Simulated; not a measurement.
# LaC2: the cost of one run

Method: DFT PBEsol, scalar-relativistic, plane waves, PAW.

7 further runs of the same task are left out: 4 that didn't finish, 3 set aside as unsound or not needed.

### 1 The structure to begin with

The structure is tetragonal, space group I4/mmm (No. 139). Conventional cell: a = 3.891 Å, b = 3.891 Å, c = 6.531 Å, α = 90.00°, β = 90.00°, γ = 90.00°. La (site symmetry 4/mmm) has 10 C at 2.62 to 2.83 Å as nearest neighbours. Around C (site symmetry 4mm) lie 1 C at 1.29 Å.

Structure file:

```
CELL_PARAMETERS angstrom
-1.94527 1.94527 3.26529
1.94527 -1.94527 3.26529
1.94527 1.94527 -3.26529
ATOMIC_POSITIONS crystal
La 0.00000 0.00000 0.00000
C 0.40092 0.40092 0.00000
C 0.59908 0.59908 0.00000
```

It is the result of an earlier relaxation at this level (volume 16.47 Å³/atom; gap on the mesh: none (metal)).

### 2 The slab

Miller indices refer to the conventional cell of the relaxed bulk, I4/mmm (No. 139): a = 3.891 Å, b = 3.891 Å, c = 6.531 Å, α = 90.00°, β = 90.00°, γ = 90.00°.

A (001) slab, 7.8 Å thick as cut, with 17 Å of vacuum; its outer planes are C (top) and C (bottom).

The slab as cut. Its planes from the bottom up:

```csv
plane,atoms per cell,height over the lowest (Å)
1,C,0.00
2,La,0.65
3,C,1.29
4,C,3.27
5,La,3.91
6,C,4.56
7,C,6.53
8,La,7.18
9,C,7.82
```

### 3 The clean surface, relaxed

File input.yaml:

```yaml
crystal:
  lattice:
    - [3.8905461621, 0.0, 0.0]
    - [0.0, 3.8905461621, 0.0]
    - [0.0, 0.0, 24.8246519086]
  atoms:
    - { symbol: C, position: [0.0, 0.0, 0.3424015785] }
    - { symbol: La, position: [0.5, 0.5, 0.3684660235] }
    - { symbol: C, position: [0.0, 0.0, 0.3945304685] }
    - { symbol: C, position: [0.5, 0.5, 0.473935555] }
    - { symbol: La, position: [0.0, 0.0, 0.5] }
    - { symbol: C, position: [0.5, 0.5, 0.526064445] }
    - { symbol: C, position: [0.0, 0.0, 0.6054695315] }
    - { symbol: La, position: [0.5, 0.5, 0.6315339765] }
    - { symbol: C, position: [0.0, 0.0, 0.6575984215] }
basis:
  ecutwfc: 420
kpoints:
  mp_grid: { grid: [8, 8, 1] }
hamiltonian:
  xc: pbesol
scf:
  occupations: { method: gaussian, width: 0.1 }
output:
  forces: true
  eigenvalues: true
  write_density: true
  write_potential: true
  elf: true
  volumetric_format: npy
relax:
  adjacent_minimum: "off"
  f_tol: 0.03
  max_steps: 70
  constraints: [{ sites: [0, 1, 2, 3] }]
efield:
  axis: 3
  dipole_correction: true
  ramp_width: 0.04
```

On the command line:

```
$ dft run input.yaml --threads 4 --pin off --max-ram 10240MiB --backend cpu --events-out ev --progress --plain --runs-dir out
```

What time and memory should one allow on 4 threads of Arm Neoverse V1, shared host?

About 39 s, with a peak of 0.79 GiB.
